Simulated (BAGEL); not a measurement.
**CH3F3Si (methyltrifluorosilane) at B3LYP/6-31G(d) (density fitting with qzvpp-jkfit, spherical functions)**

Aim: the energy change on altering one bond length of CH3F3Si (methyltrifluorosilane) at B3LYP/6-31G* (density fitting with qzvpp-jkfit, spherical functions), from 2 runs. 

Program for the calculation: BAGEL 1.2.2.

1 further run of the same task is left out (set aside as unsound or not needed). Runs told in other sessions of the task aren't counted.

## Step 1: The molecule

CH3F3Si: 8 atoms, total charge 0, spin state singlet. As SMILES, `C[Si](F)(F)F`. The coordinates come from a PBE0-D4/def2-TZVP relaxation.

Bond lengths: C1–Si2 1.828 Å, Si2–F3 1.579 Å, Si2–F4 1.579 Å, Si2–F5 1.579 Å, C1–H6 1.092 Å, C1–H7 1.092 Å, C1–H8 1.092 Å. Some angles: C1–Si2–F3 111.8°, C1–Si2–F4 111.8°, C1–Si2–F5 111.8°, F3–Si2–F4 107.1°, F3–Si2–F5 107.1°, F4–Si2–F5 107.1°, Si2–C1–H6 110.5°, Si2–C1–H7 110.5°, Si2–C1–H8 110.5°, H6–C1–H7 108.4°.

## Step 2: The energy at B3LYP/6-31G(d) (density fitting with qzvpp-jkfit, spherical functions)

Contents of input.json:

```json
{ "bagel" : [

{
  "title" : "molecule",
  "basis" : "6-31gs.json",
  "df_basis" : "qzvpp-jkfit",
  "angstrom" : true,
  "geometry" : [
    { "atom" : "C", "xyz" : [   -0.805300,   -0.182700,    0.524000 ] },
    { "atom" : "Si", "xyz" : [    0.702800,    0.141500,   -0.456400 ] },
    { "atom" : "F", "xyz" : [    1.973400,   -0.547200,    0.179200 ] },
    { "atom" : "F", "xyz" : [    0.569400,   -0.403000,   -1.932400 ] },
    { "atom" : "F", "xyz" : [    1.014000,    1.686000,   -0.557800 ] },
    { "atom" : "H", "xyz" : [   -1.002200,   -1.255200,    0.579500 ] },
    { "atom" : "H", "xyz" : [   -0.690300,    0.199900,    1.540100 ] },
    { "atom" : "H", "xyz" : [   -1.669800,    0.303700,    0.067900 ] }
  ]
},
{
  "title" : "ks",
  "xc_func" : "b3lyp"
},
{
  "title" : "print",
  "file" : "orbitals.molden",
  "orbitals" : true
}

]}
```

The basis set 6-31G* is read from a file made from the Basis Set Exchange's data (not shown).

Launch:

```console
$ BAGEL_NUM_THREADS=1 BAGEL input.json > input.out
```

The log of the run:

```text
* using 1 threads per process

  ===============================================================
  ===============================================================

  *** Geometry ***

  { "atom" : "C", "xyz" : [     -1.521796,     -0.345253,      0.990216 ] },
  { "atom" : "Si", "xyz" : [      1.328100,      0.267396,     -0.862471 ] },
  { "atom" : "F", "xyz" : [      3.729186,     -1.034058,      0.338639 ] },
  { "atom" : "F", "xyz" : [      1.076010,     -0.761560,     -3.651707 ] },
  { "atom" : "F", "xyz" : [      1.916182,      3.186078,     -1.054089 ] },
  { "atom" : "H", "xyz" : [     -1.893884,     -2.371984,      1.095096 ] },
  { "atom" : "H", "xyz" : [     -1.304478,      0.377756,      2.910367 ] },
  { "atom" : "H", "xyz" : [     -3.155465,      0.573910,      0.128312 ] },

  Number of auxiliary basis functions:      488

  Since a DF basis is specified, we compute 2- and 3-index integrals:
    o Being stored without compression. Storage requirement is 0.025 GB

  Number of basis functions:       80
  Number of electrons      :       50

    * METHOD: MOLECULE                             0.39

  *** Kohn-Sham DFT ***

    * Removing 15096 points whose weight is below 1.00e-10
    * Grid points: 104152

  === Nuclear Repulsion ===
   263.8344035308

       - DIIS with orbital gradients will be used.

  === KS iteration (b3lyp / 6-31gs.json) ===
      0       -591.15348136          0.12199338           0.52
      1       -467.48863579          0.17124659           0.49
      2       -548.08085795          0.14452283           0.49
      3       -616.02724396          0.09442507           0.49
      4       -627.24988171          0.06006301           0.49
      5       -627.73400091          0.05525841           0.49
      6       -628.75663110          0.02619409           0.49
      7       -629.12188721          0.00444036           0.49
      8       -629.12979859          0.00228095           0.49
      9       -629.13193641          0.00041483           0.49
     10       -629.13201168          0.00015263           0.49
     11       -629.13202167          0.00004956           0.49
     12       -629.13202272          0.00001074           0.49
     13       -629.13202277          0.00000280           0.49
     14       -629.13202277          0.00000160           0.49
     15       -629.13202277          0.00000019           0.49
     16       -629.13202277          0.00000004           0.49
     17       -629.13202277          0.00000002           0.49
     18       -629.13202277          0.00000001           0.49
    * SCF iteration converged.

    * Permanent dipole moment:
           (    0.746422,     0.160339,    -0.485480) a.u.

    * METHOD: KS                                  10.09

    * METHOD: PRINT                                0.02

  ===============================================================
```

Run time: 11 s. Hardware: 1 thread of Arm Neoverse N1, shared host; peak memory 0.42 GiB.

## Step 3: The distorted shape at the same level

Contents of dft.json:

```json
{ "bagel" : [

{
  "title" : "molecule",
  "basis" : "6-31gs.json",
  "df_basis" : "qzvpp-jkfit",
  "angstrom" : "true",
  "geometry" : [
    { "atom" : "C", "xyz" : [      -1.821778,       0.368259,       0.015521 ] },
    { "atom" : "Si", "xyz" : [      -0.313678,       0.692459,      -0.964879 ] },
    { "atom" : "F", "xyz" : [       1.973400,      -0.547200,       0.179200 ] },
    { "atom" : "F", "xyz" : [      -0.447078,       0.147959,      -2.440879 ] },
    { "atom" : "F", "xyz" : [      -0.002478,       2.236959,      -1.066279 ] },
    { "atom" : "H", "xyz" : [      -2.018678,      -0.704241,       0.071021 ] },
    { "atom" : "H", "xyz" : [      -1.706778,       0.750859,       1.031621 ] },
    { "atom" : "H", "xyz" : [      -2.686278,       0.854659,      -0.440579 ] }
  ]
},

{ "title" : "ks", "xc_func" : "b3lyp" },

{ "title" : "print", "file" : "orbitals.molden", "orbitals" : "true" }

]}
```

The basis set 6-31G* is read from a file made from the Basis Set Exchange's data (not shown).

Launch:

```console
$ BAGEL_NUM_THREADS=1 BAGEL dft.json > dft.out
```

The log of the run:

```text
* using 1 threads per process

  ===============================================================
  ===============================================================

  *** Geometry ***

  { "atom" : "C", "xyz" : [     -3.442661,      0.695909,      0.029330 ] },
  { "atom" : "Si", "xyz" : [     -0.592766,      1.308558,     -1.823357 ] },
  { "atom" : "F", "xyz" : [      3.729186,     -1.034058,      0.338639 ] },
  { "atom" : "F", "xyz" : [     -0.844855,      0.279602,     -4.612593 ] },
  { "atom" : "F", "xyz" : [     -0.004683,      4.227240,     -2.014975 ] },
  { "atom" : "H", "xyz" : [     -3.814749,     -1.330823,      0.134210 ] },
  { "atom" : "H", "xyz" : [     -3.225343,      1.418918,      1.949481 ] },
  { "atom" : "H", "xyz" : [     -5.076330,      1.615071,     -0.832574 ] },

  Number of auxiliary basis functions:      488

  Since a DF basis is specified, we compute 2- and 3-index integrals:
    o Being stored without compression. Storage requirement is 0.025 GB

  Number of basis functions:       80
  Number of electrons      :       50

    * METHOD: MOLECULE                             0.39

  *** Kohn-Sham DFT ***

    * Removing 13822 points whose weight is below 1.00e-10
    * Grid points: 105426

  === Nuclear Repulsion ===
   231.0884034063

       - DIIS with orbital gradients will be used.

  === KS iteration (b3lyp / 6-31gs.json) ===
      0       -573.46444875          0.12201710           0.54
      1       -421.97672953          0.19319869           0.50
      2       -546.78942447          0.16096469           0.50
      3       -613.82026847          0.07420712           0.50
      4       -605.12864948          0.08858716           0.50
      5       -627.83132473          0.03901188           0.50
      6       -628.17454917          0.03352042           0.50
      7       -628.36897482          0.02673568           0.50
      8       -628.25880212          0.03062044           0.50
      9       -628.90610897          0.00609891           0.50
     10       -628.90280913          0.00718421           0.50
     11       -628.93326721          0.00178533           0.50
     12       -628.93431592          0.00107294           0.50
     13       -628.93496149          0.00045586           0.50
     14       -628.93508233          0.00019063           0.50
     15       -628.93510775          0.00001939           0.50
     16       -628.93510801          0.00000183           0.50
     17       -628.93510801          0.00000064           0.50
     18       -628.93510802          0.00000045           0.50
     19       -628.93510802          0.00000015           0.50
     20       -628.93510802          0.00000007           0.50
     21       -628.93510802          0.00000008           0.50
     22       -628.93510802          0.00000003           0.50
     23       -628.93510802          0.00000002           0.50
     24       -628.93510802          0.00000001           0.50
    * SCF iteration converged.

    * Permanent dipole moment:
           (    2.307918,    -0.568929,     0.117663) a.u.

    * METHOD: KS                                  13.28

    * METHOD: PRINT                                0.03

  ===============================================================
```

It took 14 s on 1 thread of Arm Neoverse N1, shared host; peak memory 0.42 GiB.

## Step 4: Summary of results

At B3LYP/6-31G* (density fitting with qzvpp-jkfit, spherical functions):

| quantity | value |
| --- | --- |
| first shape: total energy | -629.13202 Eh |
| first shape: dipole moment | 2.30 D |
| first shape: HOMO energy | -9.91 eV |
| first shape: LUMO energy | 1.37 eV |
| first shape: HOMO–LUMO gap | 11.28 eV |
| distorted shape: total energy | -628.93511 Eh |
| distorted shape: dipole moment | 6.05 D |
| distorted shape: HOMO energy | -7.14 eV |
| distorted shape: LUMO energy | -3.71 eV |
| distorted shape: HOMO–LUMO gap | 3.44 eV |
| energy change with the Si2–F3 bond stretched from 1.579 to 2.842 Å | 5.358 eV |

**Reading.** One bond (distorted shape) is far stretched, which a spin-restricted single reference describes badly; a broken-symmetry solution may lie lower. With the Si2–F3 bond stretched from 1.579 to 2.842 Å the energy rises by 5.36 eV (124 kcal/mol). The first shape isn't relaxed at this level, so the change isn't measured from a minimum. A restricted reference can't describe the breaking bond well at this length.
